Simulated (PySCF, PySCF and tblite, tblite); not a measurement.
# C₈H₁₀N₂: telling isomers apart by computed NMR

Can the signals of one isomer of C₈H₁₀N₂ be assigned among several candidates?

Programs: PySCF 2.14.0 with density-fitted response routines of our own, and tblite 0.8.0. All values are computed, except where a source is named. Atoms count from 0 throughout.

## Step 1: The molecule as given

20 atoms, charge 0, multiplicity 1; geometry from: MMFF94s geometry. This is the first candidate.

Bonds of the start (Å): C0–C1 1.54, C0–H10 1.11, C0–H11 1.10, C0–H12 1.10, C1–C2 1.53, C1–C3 1.54, C1–C4 1.55, C2–H13 1.10, C2–H14 1.11, C2–H15 1.10, C3–H16 1.09, C3–H17 1.11, C3–H18 1.09, C4–C5 1.44, C4–C7 1.35, C5–N6 1.16, C7–C8 1.42, C7–H19 1.09, C8–N9 1.15.

## Step 2: GFN2-xTB relaxation, isomer A, conformer 1

The job: settings as JSON, then the geometry in Å.

```
{"job": {"xc": "GFN2-xTB", "basis": "xTB", "kind": "relax"}, "charge": 0, "multiplicity": 1}
C     -1.538800     0.553000     0.678700
C     -0.544000    -0.017100    -0.347200
C     -0.768800     0.635200    -1.709300
C     -0.858500    -1.519400    -0.500600
C      0.902700     0.268500     0.144200
C      1.270800     1.648900     0.301600
N      1.555400     2.770400     0.428900
C      1.824300    -0.684100     0.401800
C      3.155100    -0.439100     0.835800
N      4.234500    -0.261600     1.195300
H     -2.582200     0.335000     0.379100
H     -1.396400     0.123900     1.678400
H     -1.469400     1.646400     0.777500
H     -0.058800     0.269700    -2.460400
H     -0.684600     1.738100    -1.665100
H     -1.788900     0.423400    -2.072800
H     -0.203800    -1.999700    -1.229500
H     -0.750100    -2.067100     0.458600
H     -1.890800    -1.675600    -0.823500
H      1.587100    -1.738000     0.291300
```

Run with:

```console
OMP_NUM_THREADS=1 python ens_run.py task.json out
```

This one command runs the whole study; its stages follow in the order run.

Output:

```text
step      E/eV     max force
  0    -761.19440    2.249
  1    -761.16458    5.667
  2    -761.26340    0.577
  3    -761.27723    0.508
  4    -761.29724    1.377
  5    -761.30597    1.197
  6    -761.31709    0.243
  7    -761.32053    0.195
  8    -761.32498    0.358
  9    -761.32720    0.237
 10    -761.32902    0.107
 11    -761.33111    0.196
 12    -761.33364    0.290
 13    -761.33598    0.253
 14    -761.33791    0.111
 15    -761.33943    0.121
 16    -761.34077    0.186
 17    -761.34172    0.140
 18    -761.34221    0.049
 19    -761.34248    0.042
 20    -761.34272    0.072
 21    -761.34298    0.071
 22    -761.34322    0.047
 23    -761.34343    0.040
 24    -761.34368    0.059
 25    -761.34399    0.081
 26    -761.34432    0.068
 27    -761.34465    0.042
 28    -761.34496    0.054
 29    -761.34524    0.066
 30    -761.34544    0.049
 31    -761.34554    0.029
 32    -761.34554    0.029
 33    -761.34557    0.045
 34    -761.34566    0.019
 35    -761.34570    0.016
 36    -761.34574    0.021
 37    -761.34577    0.054
 38    -761.34580    0.046
 39    -761.34585    0.016
 40    -761.34590    0.021
 41    -761.34593    0.019
 42    -761.34596    0.016
 43    -761.34599    0.014
 44    -761.34602    0.013
 45    -761.34604    0.013
 46    -761.34606    0.012
 47    -761.34610    0.016
 48    -761.34614    0.020
 49    -761.34618    0.016
 50    -761.34621    0.012
 51    -761.34623    0.010
 52    -761.34626    0.011
 53    -761.34627    0.009
 54    -761.34628    0.007
 55    -761.34629    0.006
 56    -761.34629    0.009
 57    -761.34630    0.011
 58    -761.34632    0.010
 59    -761.34633    0.008
 60    -761.34634    0.008
 61    -761.34635    0.009
 62    -761.34636    0.008
 63    -761.34637    0.006
 64    -761.34637    0.006
 65    -761.34637    0.005
 66    -761.34637    0.003
```

Hardware: 1 thread of AMD EPYC 7B13, shared host.

Relaxing gained 0.152 eV and moved the atoms by 0.08 Å on average (rms).

**GFN2-xTB relaxation, isomer A, conformer 2**

The job: settings as JSON, then the geometry in Å.

```
{"job": {"xc": "GFN2-xTB", "basis": "xTB", "kind": "relax"}, "charge": 0, "multiplicity": 1}
C     -0.654300    -0.419200    -1.587000
C     -0.527900     0.159100    -0.168400
C     -1.433900    -0.641000     0.798500
C     -1.044900     1.618800    -0.202600
C      0.943800     0.050300     0.320100
C      1.651500     1.249000     0.653400
N      2.218500     2.229300     0.926000
C      1.580500    -1.134900     0.413400
C      2.926600    -1.316200     0.835500
N      4.011100    -1.485300     1.181200
H     -0.008100     0.107500    -2.290000
H     -0.417400    -1.485500    -1.627900
H     -1.695700    -0.311300    -1.943500
H     -1.348500    -0.273400     1.822400
H     -1.212700    -1.699100     0.800500
H     -2.497300    -0.538900     0.512400
H     -1.009700     2.079400     0.801500
H     -0.461400     2.226700    -0.883500
H     -2.087300     1.651700    -0.526100
H      1.061800    -2.056400     0.161100
```

Output:

```text
step      E/eV     max force
  0    -761.17831    2.290
  1    -761.12424    5.994
  2    -761.23043    0.489
  3    -761.24229    0.432
  4    -761.26265    1.108
  5    -761.26242    1.595
  6    -761.27714    0.170
  7    -761.28005    0.162
  8    -761.28433    0.265
  9    -761.28546    0.146
 10    -761.28668    0.114
 11    -761.28823    0.207
 12    -761.29029    0.277
 13    -761.29212    0.216
 14    -761.29352    0.073
 15    -761.29454    0.106
 16    -761.29543    0.158
 17    -761.29612    0.118
 18    -761.29650    0.039
 19    -761.29650    0.039
 20    -761.29660    0.091
 21    -761.29686    0.028
 22    -761.29693    0.023
 23    -761.29707    0.049
 24    -761.29715    0.134
 25    -761.29730    0.043
 26    -761.29744    0.045
 27    -761.29763    0.035
 28    -761.29774    0.036
 29    -761.29799    0.042
 30    -761.29819    0.044
 31    -761.29834    0.028
 32    -761.29843    0.020
 33    -761.29850    0.019
 34    -761.29855    0.021
 35    -761.29860    0.017
 36    -761.29863    0.015
 37    -761.29867    0.015
 38    -761.29871    0.016
 39    -761.29874    0.016
 40    -761.29877    0.014
 41    -761.29881    0.016
 42    -761.29883    0.016
 43    -761.29885    0.010
 44    -761.29886    0.008
 45    -761.29887    0.006
 46    -761.29888    0.010
 47    -761.29888    0.009
 48    -761.29889    0.005
 49    -761.29889    0.006
 50    -761.29889    0.006
 51    -761.29890    0.006
 52    -761.29890    0.005
 53    -761.29890    0.002
```

Hardware: 1 thread of AMD EPYC 7B13, shared host.

Gain 0.121 eV; displacement 0.06 Å root mean square.

## Step 3: Shieldings, isomer A, conformer 1: PBE0/pcSseg-1

The job: settings as JSON, then the geometry in Å.

```
{"job": {"xc": "PBE0", "basis": "pcSseg-1", "kind": "nmr", "pop": true}, "charge": 0, "multiplicity": 1}
C     -1.515551     0.566166     0.689711
C     -0.559052    -0.046254    -0.343561
C     -0.747827     0.651191    -1.698320
C     -0.849388    -1.539214    -0.490083
C      0.856328     0.217757     0.121049
C      1.197736     1.584646     0.277549
N      1.456460     2.694660     0.398568
C      1.788833    -0.712892     0.389898
C      3.086624    -0.380061     0.819420
N      4.151358    -0.139168     1.170761
H     -2.545360     0.418645     0.372971
H     -1.383010     0.095163     1.662205
H     -1.337243     1.634053     0.797371
H     -0.064016     0.241484    -2.439686
H     -0.562793     1.719916    -1.612932
H     -1.766086     0.504585    -2.050697
H     -0.192842    -1.997178    -1.227372
H     -0.736782    -2.057094     0.460438
H     -1.874958    -1.674892    -0.825381
H      1.592421    -1.770834     0.290720
```

Output:

```text
coarse grid: 17016 points
cycle   1  E = -419.6054962069  dE =  1.390e+00  |g| = 6.425e-01  |ddm| = 4.214e+00
cycle   2  E = -419.2482320558  dE =  3.573e-01  |g| = 1.423e+00  |ddm| = 1.862e+00
cycle   3  E = -419.7015605005  dE = -4.533e-01  |g| = 1.930e-01  |ddm| = 1.347e+00
cycle   4  E = -419.7100161293  dE = -8.456e-03  |g| = 5.201e-02  |ddm| = 1.822e-01
cycle   5  E = -419.7105991024  dE = -5.830e-04  |g| = 1.717e-02  |ddm| = 6.746e-02
cycle   6  E = -419.7106599263  dE = -6.082e-05  |g| = 6.958e-03  |ddm| = 1.935e-02
cycle   7  E = -419.7106700954  dE = -1.017e-05  |g| = 1.829e-03  |ddm| = 6.760e-03
cycle   8  E = -419.7106707052  dE = -6.098e-07  |g| = 7.049e-04  |ddm| = 1.775e-03
final grid: 165368 points
cycle   9  E = -419.7712582966  dE = -7.346e-05  |g| = 8.604e-03  |ddm| = 6.390e-02
cycle  10  E = -419.7712559138  dE =  2.383e-06  |g| = 9.230e-03  |ddm| = 1.697e-02
cycle  11  E = -419.7712766700  dE = -2.076e-05  |g| = 1.601e-03  |ddm| = 8.834e-03
cycle  12  E = -419.7712771570  dE = -4.870e-07  |g| = 6.893e-04  |ddm| = 1.693e-03
cycle  13  E = -419.7712772531  dE = -9.614e-08  |g| = 1.985e-04  |ddm| = 6.664e-04
cycle  14  E = -419.7712772601  dE = -6.978e-09  |g| = 9.464e-05  |ddm| = 2.235e-04
cycle  15  E = -419.7712772619  dE = -1.862e-09  |g| = 3.218e-05  |ddm| = 9.898e-05
cycle  16  E = -419.7712772621  dE = -2.036e-10  |g| = 9.227e-06  |ddm| = 2.958e-05
converged SCF energy = -419.7712772621

GIAO shielding tensors (ppm)
atom      isotropic    diamagn.    paramagn.     s11        s22        s33       span
  0 C      155.804     248.307     -92.504    140.369    142.266    184.775     44.406
  1 C      146.465     241.370     -94.905    131.533    153.095    154.769     23.236
  2 C      155.822     247.773     -91.951    140.335    142.358    184.774     44.438
  3 C      159.603     248.466     -88.862    144.599    151.358    182.853     38.254
  4 C       31.502     260.945    -229.443    -95.788     52.394    137.900    233.688
  5 C       65.674     260.701    -195.027    -52.374    -43.907    293.303    345.676
  6 N      -74.059     341.422    -415.481   -218.892   -208.355    205.069    423.962
  7 C       71.644     247.265    -175.621    -36.267     90.195    161.004    197.271
  8 C       66.607     258.432    -191.825    -47.832    -46.521    294.174    342.007
  9 N      -69.573     339.281    -408.855   -216.508   -207.811    215.598    432.105
 10 H       30.589      31.285      -0.696     26.823     28.097     36.848     10.025
 11 H       30.732      31.216      -0.484     27.169     28.100     36.927      9.758
 12 H       29.843      31.642      -1.799     25.545     29.023     34.961      9.416
 13 H       30.731      30.708       0.023     27.171     28.096     36.927      9.756
 14 H       29.842      31.209      -1.367     25.542     29.024     34.960      9.418
 15 H       30.592      30.890      -0.298     26.822     28.103     36.850     10.027
 16 H       30.610      31.302      -0.692     27.145     27.958     36.728      9.583
 17 H       30.609      31.462      -0.853     27.143     27.960     36.725      9.582
 18 H       30.469      30.804      -0.335     26.460     28.525     36.422      9.963
 19 H       25.971      30.401      -4.430     21.850     24.598     31.464      9.614
```

It took 40 s on 1 thread of AMD EPYC 7B13, shared host; peak memory 0.99 GiB.

In short: HOMO -8.38 eV, LUMO -2.60 eV; dipole 6.58 D.

## Step 4: Shieldings, isomer A, conformer 2: PBE0/pcSseg-1

The job: settings as JSON, then the geometry in Å.

```
{"job": {"xc": "PBE0", "basis": "pcSseg-1", "kind": "nmr", "pop": false}, "charge": 0, "multiplicity": 1}
C     -0.667738    -0.425766    -1.585132
C     -0.549048     0.146299    -0.166333
C     -1.445664    -0.643747     0.796059
C     -0.986238     1.613500    -0.174851
C      0.891741     0.025897     0.293548
C      1.585242     1.213119     0.627441
N      2.145078     2.176475     0.897246
C      1.543121    -1.147345     0.400065
C      2.878587    -1.244142     0.828282
N      3.966507    -1.354599     1.174073
H     -0.012884     0.110557    -2.269352
H     -0.404528    -1.480592    -1.612332
H     -1.691012    -0.321519    -1.938090
H     -1.344249    -0.264122     1.811043
H     -1.193374    -1.701572     0.797289
H     -2.485655    -0.542565     0.494906
H     -0.912806     2.047766     0.820260
H     -0.367332     2.200712    -0.850411
H     -2.019817     1.689617    -0.505315
H      1.064923    -2.087296     0.158568
```

Output:

```text
coarse grid: 17016 points
cycle   1  E = -419.6004407914  dE =  1.387e+00  |g| = 6.456e-01  |ddm| = 4.201e+00
cycle   2  E = -419.2373968918  dE =  3.630e-01  |g| = 1.431e+00  |ddm| = 1.895e+00
cycle   3  E = -419.6976849585  dE = -4.603e-01  |g| = 1.960e-01  |ddm| = 1.367e+00
cycle   4  E = -419.7064347764  dE = -8.750e-03  |g| = 5.186e-02  |ddm| = 1.841e-01
cycle   5  E = -419.7070202679  dE = -5.855e-04  |g| = 1.636e-02  |ddm| = 6.865e-02
cycle   6  E = -419.7070743618  dE = -5.409e-05  |g| = 6.884e-03  |ddm| = 1.849e-02
cycle   7  E = -419.7070842408  dE = -9.879e-06  |g| = 1.794e-03  |ddm| = 6.669e-03
final grid: 165368 points
cycle   8  E = -419.7672451932  dE = -8.086e-05  |g| = 9.874e-03  |ddm| = 7.247e-02
cycle   9  E = -419.7672296266  dE =  1.557e-05  |g| = 1.295e-02  |ddm| = 2.086e-02
cycle  10  E = -419.7672672468  dE = -3.762e-05  |g| = 3.441e-03  |ddm| = 1.221e-02
cycle  11  E = -419.7672697632  dE = -2.516e-06  |g| = 6.202e-04  |ddm| = 2.975e-03
cycle  12  E = -419.7672698406  dE = -7.736e-08  |g| = 2.325e-04  |ddm| = 8.848e-04
cycle  13  E = -419.7672698504  dE = -9.831e-09  |g| = 1.162e-04  |ddm| = 2.666e-04
cycle  14  E = -419.7672698534  dE = -2.962e-09  |g| = 3.882e-05  |ddm| = 1.223e-04
cycle  15  E = -419.7672698537  dE = -2.813e-10  |g| = 1.390e-05  |ddm| = 3.664e-05
converged SCF energy = -419.7672698537

GIAO shielding tensors (ppm)
atom      isotropic    diamagn.    paramagn.     s11        s22        s33       span
  0 C      152.512     247.448     -94.936    128.716    145.463    183.358     54.642
  1 C      150.300     241.521     -91.221    134.782    156.836    159.281     24.499
  2 C      152.525     247.461     -94.936    128.747    145.481    183.348     54.602
  3 C      155.675     247.997     -92.322    136.652    149.585    180.788     44.136
  4 C       30.418     260.289    -229.871    -98.582     51.848    137.987    236.568
  5 C       66.534     259.675    -193.140    -52.097    -42.218    293.918    346.015
  6 N      -80.769     341.452    -422.221   -217.234   -211.121    186.049    403.283
  7 C       66.083     248.138    -182.055    -54.567     90.614    162.201    216.768
  8 C       66.682     258.211    -191.529    -47.622    -47.042    294.710    342.331
  9 N      -74.745     339.147    -413.892   -217.512   -208.347    201.624    419.136
 10 H       30.400      30.825      -0.424     26.849     28.110     36.242      9.393
 11 H       30.586      31.292      -0.706     26.660     29.172     35.927      9.267
 12 H       30.563      30.976      -0.413     26.733     28.214     36.741     10.008
 13 H       30.403      30.829      -0.426     26.854     28.112     36.243      9.390
 14 H       30.585      31.297      -0.712     26.661     29.169     35.924      9.263
 15 H       30.565      30.980      -0.415     26.730     28.219     36.744     10.014
 16 H       30.026      31.466      -1.440     26.521     27.971     35.586      9.065
 17 H       30.025      31.466      -1.441     26.518     27.972     35.585      9.067
 18 H       30.745      30.820      -0.075     26.707     28.840     36.688      9.980
 19 H       25.714      30.347      -4.633     22.467     23.235     31.440      8.973
```

Wall time 35 s (1 thread of AMD EPYC 7B13, shared host); peak memory 1 GiB.

This run: HOMO -8.29 eV, LUMO -2.73 eV; dipole 6.59 D.

## Step 5: Couplings, isomer A, conformer 1: B3LYP/6-31G*+pcJ-1

The job: settings as JSON, then the geometry in Å.

```
{"job": {"xc": "B3LYP", "basis": {"default": "6-31G*", "H": "pcJ-1"}, "nuclei": ["H", "F", "P", "Si", "B"], "kind": "j"}, "charge": 0, "multiplicity": 1}
C     -1.515551     0.566166     0.689711
C     -0.559052    -0.046254    -0.343561
C     -0.747827     0.651191    -1.698320
C     -0.849388    -1.539214    -0.490083
C      0.856328     0.217757     0.121049
C      1.197736     1.584646     0.277549
N      1.456460     2.694660     0.398568
C      1.788833    -0.712892     0.389898
C      3.086624    -0.380061     0.819420
N      4.151358    -0.139168     1.170761
H     -2.545360     0.418645     0.372971
H     -1.383010     0.095163     1.662205
H     -1.337243     1.634053     0.797371
H     -0.064016     0.241484    -2.439686
H     -0.562793     1.719916    -1.612932
H     -1.766086     0.504585    -2.050697
H     -0.192842    -1.997178    -1.227372
H     -0.736782    -2.057094     0.460438
H     -1.874958    -1.674892    -0.825381
H      1.592421    -1.770834     0.290720
```

Output:

```text
coarse grid: 17016 points
cycle   1  E = -420.2847487588  dE =  1.344e+00  |g| = 6.995e-01  |ddm| = 4.408e+00
cycle   2  E = -419.8259514046  dE =  4.588e-01  |g| = 1.570e+00  |ddm| = 2.271e+00
cycle   3  E = -420.3937044674  dE = -5.678e-01  |g| = 2.605e-01  |ddm| = 1.678e+00
cycle   4  E = -420.4100637743  dE = -1.636e-02  |g| = 5.772e-02  |ddm| = 2.591e-01
cycle   5  E = -420.4107834216  dE = -7.196e-04  |g| = 2.143e-02  |ddm| = 8.291e-02
cycle   6  E = -420.4108842329  dE = -1.008e-04  |g| = 8.928e-03  |ddm| = 2.617e-02
cycle   7  E = -420.4109020908  dE = -1.786e-05  |g| = 2.147e-03  |ddm| = 9.046e-03
cycle   8  E = -420.4109029228  dE = -8.320e-07  |g| = 8.892e-04  |ddm| = 2.407e-03
final grid: 165368 points
cycle   9  E = -420.3354846613  dE = -6.730e-05  |g| = 7.432e-03  |ddm| = 5.159e-02
cycle  10  E = -420.3354772804  dE =  7.381e-06  |g| = 9.195e-03  |ddm| = 1.479e-02
cycle  11  E = -420.3354973187  dE = -2.004e-05  |g| = 3.050e-03  |ddm| = 9.711e-03
cycle  12  E = -420.3354993195  dE = -2.001e-06  |g| = 5.988e-04  |ddm| = 3.009e-03
cycle  13  E = -420.3354993917  dE = -7.218e-08  |g| = 2.137e-04  |ddm| = 6.855e-04
cycle  14  E = -420.3354993980  dE = -6.323e-09  |g| = 1.436e-04  |ddm| = 2.798e-04
cycle  15  E = -420.3354994025  dE = -4.534e-09  |g| = 2.025e-05  |ddm| = 1.350e-04
cycle  16  E = -420.3354994026  dE = -8.424e-11  |g| = 6.541e-06  |ddm| = 2.037e-05
converged SCF energy = -420.3354994026

Indirect spin-spin couplings (Hz)
  i      j    bonds     total        FC       PSO       DSO        SD
 10 H   11 H    2    -13.983   -13.577     1.898    -2.304         -
 10 H   12 H    2    -14.381   -14.000     1.851    -2.232         -
 10 H   13 H    4     -0.381     0.050     1.060    -1.491         -
 10 H   14 H    4     -0.357    -0.262     0.270    -0.365         -
 10 H   15 H    4      0.228    -0.210    -1.008     1.446         -
 10 H   17 H    4     -0.293    -0.187     0.248    -0.354         -
 10 H   18 H    4      0.381    -0.084    -1.077     1.543         -
 10 H   19 H    5     -0.595    -0.336     0.718    -0.977         -
 11 H   12 H    2    -14.007   -13.652     1.809    -2.164         -
 11 H   13 H    4      3.560     4.054     1.327    -1.822         -
 11 H   14 H    4     -0.358     0.059     1.037    -1.454         -
 11 H   15 H    4     -0.381     0.050     1.060    -1.491         -
 11 H   16 H    4     -0.365     0.056     1.050    -1.472         -
 11 H   17 H    4      0.335    -0.128    -1.070     1.534         -
 11 H   18 H    4     -0.372    -0.245     0.314    -0.441         -
 12 H   13 H    4     -0.360     0.057     1.037    -1.454         -
 12 H   14 H    4      0.397    -0.127    -1.160     1.684         -
 12 H   15 H    4     -0.358    -0.262     0.271    -0.366         -
 12 H   16 H    4      3.871     4.372     1.300    -1.801         -
 12 H   17 H    4     -0.291     0.133     1.015    -1.439         -
 12 H   18 H    4     -0.212     0.204     1.024    -1.440         -
 12 H   19 H    5     -0.261     0.075     0.817    -1.153         -
 13 H   14 H    2    -14.006   -13.651     1.809    -2.164         -
 13 H   15 H    2    -13.987   -13.580     1.898    -2.304         -
 13 H   16 H    4      0.336    -0.127    -1.069     1.532         -
 13 H   17 H    4     -0.366     0.056     1.051    -1.472         -
 13 H   18 H    4     -0.371    -0.245     0.313    -0.440         -
 14 H   15 H    2    -14.381   -14.000     1.851    -2.232         -
 14 H   16 H    4     -0.293     0.131     1.015    -1.439         -
 14 H   17 H    4      3.873     4.374     1.300    -1.801         -
 14 H   18 H    4     -0.205     0.210     1.024    -1.440         -
 14 H   19 H    5     -0.261     0.075     0.818    -1.154         -
 15 H   16 H    4     -0.294    -0.187     0.249    -0.356         -
 15 H   18 H    4      0.386    -0.080    -1.079     1.545         -
 15 H   19 H    5     -0.592    -0.332     0.718    -0.978         -
 16 H   17 H    2    -12.416   -12.046     1.913    -2.283         -
 16 H   18 H    2    -14.884   -14.510     1.869    -2.244         -
 16 H   19 H    5      0.462    -0.285    -1.570     2.318         -
 17 H   18 H    2    -14.890   -14.516     1.869    -2.243         -
 17 H   19 H    5      0.463    -0.287    -1.575     2.324         -
 18 H   19 H    5     -0.466    -0.246     0.680    -0.900         -
```

Run time: 48 s. Hardware: 1 thread of AMD EPYC 7B13, shared host; peak memory 1.1 GiB.

In short: HOMO -7.87 eV, LUMO -2.48 eV; dipole 6.21 D.

(Part 1 of 4 ends here.)
